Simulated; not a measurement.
# Sn4Ir: the cost of one run

Method: DFT PBE, scalar-relativistic, plane waves, PAW.

## (1) The structure to begin with

Symmetry: Ccce, No. 68, orthorhombic system. The conventional cell has a = 6.346 Å, b = 11.626 Å, c = 6.298 Å, α = 90.00°, β = 90.00°, γ = 90.00°. Around Sn (site symmetry 1) lie 2 Ir at 2.76 to 2.77 Å and 7 Sn at 2.99 to 3.31 Å. Ir (site symmetry 222) has 8 Sn at 2.76 to 2.77 Å as nearest neighbours.

As a file:

```cif
data_structure
_symmetry_space_group_name_H-M 'Ccce:1'
_symmetry_Int_Tables_number 68
_cell_length_a 6.3460
_cell_length_b 11.6262
_cell_length_c 6.2983
_cell_angle_alpha 90.000
_cell_angle_beta 90.000
_cell_angle_gamma 90.000
_cell_volume 464.69
loop_
_atom_site_label
_atom_site_type_symbol
_atom_site_symmetry_multiplicity
_atom_site_Wyckoff_symbol
_atom_site_fract_x
_atom_site_fract_y
_atom_site_fract_z
_atom_site_occupancy
Sn1 Sn 16 i 0.17711 0.12761 0.67533 1
Ir1 Ir 4 a 0.50000 0.00000 0.50000 1
```

The start is a polymorph listed in a database, not an invented cell.

## (2) A first look at the guess

Input file input.yaml:

```yaml
crystal:
  lattice:
    - [3.17298818, -5.81310225, 0.0]
    - [3.17298818, 5.81310225, 0.0]
    - [0.0, 0.0, 6.29834175]
  atoms:
    - { symbol: Sn, position: [0.04949226, 0.30471775, 0.67533171] }
    - { symbol: Sn, position: [0.69528225, 0.95050774, 0.32466829] }
    - { symbol: Sn, position: [0.54949226, 0.80471775, 0.82466829] }
    - { symbol: Sn, position: [0.19528225, 0.45050774, 0.17533171] }
    - { symbol: Sn, position: [0.45050774, 0.19528225, 0.82466829] }
    - { symbol: Sn, position: [0.80471775, 0.54949226, 0.17533171] }
    - { symbol: Sn, position: [0.95050774, 0.69528225, 0.67533171] }
    - { symbol: Sn, position: [0.30471775, 0.04949226, 0.32466829] }
    - { symbol: Ir, position: [0.5, 0.5, 0.5] }
    - { symbol: Ir, position: [0.0, 0.0, 0.0] }
basis:
  ecutwfc: 420
kpoints:
  mp_grid: { grid: [4, 4, 4] }
hamiltonian:
  xc: pbe
scf:
  occupations: { method: gaussian, width: 0.1 }
  lower_state_search: "off"
output:
  forces: true
  stress: true
  eigenvalues: true
```

Command:

```console
$ dft run input.yaml --threads 4 --pin off --max-ram 8192MiB --backend cpu --events-out ev --progress --plain --runs-dir out
```

Q: Estimate wall time and peak memory on 4 threads of AMD EPYC 7R43 (Zen 3), shared host.

About 5.2 s, with a peak of 1 GiB.
